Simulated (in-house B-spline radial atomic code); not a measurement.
# Excited states and polarisability of Fr⁹⁺ by several methods

The task here is to estimate one member of a computed series from the others.

The numbers are computed with in-house B-spline radial atomic code version 1 (linear response of a closed shell, each method with its own adiabatic kernel; non-relativistic; B-spline basis; no spin-orbit coupling, no double excitations; only terms of natural parity, (−1)^L, with L up to 3 are computed), except any that are marked as measured or tabulated.

## The system

```
element       : francium (Z = 87)
charge        : +9
configuration : [Xe] 4f14 5d10
runs          : TDHF; BSE on G0W0@HF; LDA (VWN5); PBE; PBE0; B3LYP; CAM-B3LYP; LC-ωPBE; ωB97X; HSE06; BHandHLYP; BLYP; PBEsol; BP86; exchange-only LDA; B97-1; RPBE; OLYP
```

Outer shells as boxes (Hund's rule):

Fr⁹⁺
```
[Xe] core
4f [↑↓][↑↓][↑↓][↑↓][↑↓][↑↓][↑↓]
5d [↑↓][↑↓][↑↓][↑↓][↑↓]
```

The first run:

Input settings:

```ini
Z = 87
electrons = 78.0
configuration = [Xe] 4f14 5d10
hamiltonian = nr
method = hf
box_radius = 10.59
intervals = 56
```

Launch:

```
$ python run_td.py task.json out
```

The settings of every run stand in task.json; they run in order.

Steps of the session up to this table: TDHF.

One of the session's tables, all rows but one given; the rest of the session is left out.

It belongs to the step «TDHF». 

| state | full (eV) | Tamm-Dancoff (eV) |
| --- | --- | --- |
| 5d→6s ³D | 59.157 | 59.185 |
| 5d→6s ¹D | 60.181 | 60.197 |
| 5d→6p ³P | 72.229 | 72.272 |
| 5d→6p ³F | 73.274 | 73.303 |
| 5d→6p ¹F | 74.020 | 74.030 |
| 5d→6p ¹P | 74.556 | 74.644 |
| 5d→5f ³P | 77.158 | 77.217 |
| 5d→5f ³F | 80.447 | 80.537 |
| 5d→5f ¹F | 83.377 | 83.436 |
| 5d→6d ³S | ? | ? |
| 5d→5f ¹P | 94.982 | 97.213 |
| 5d→6d ³D | 97.299 | 97.319 |
| 5d→6d ¹D | 98.033 | 98.049 |
| 5d→6d ¹S | 102.19 | 102.70 |

Q: Estimate the row for 5d→6d ³S from the others.

The run gave: full (eV): 94.882; Tamm-Dancoff (eV): 94.932. In the column «full (eV)» it lies between 5d→5f ¹F (83.377) and 5d→5f ¹P (94.982).

Timing: 14 timed runs behind this took 7.3 to 12 s of wall time each (median 8.9 s), on one thread of Arm Neoverse N1. The hosts were shared, so the times are rough.
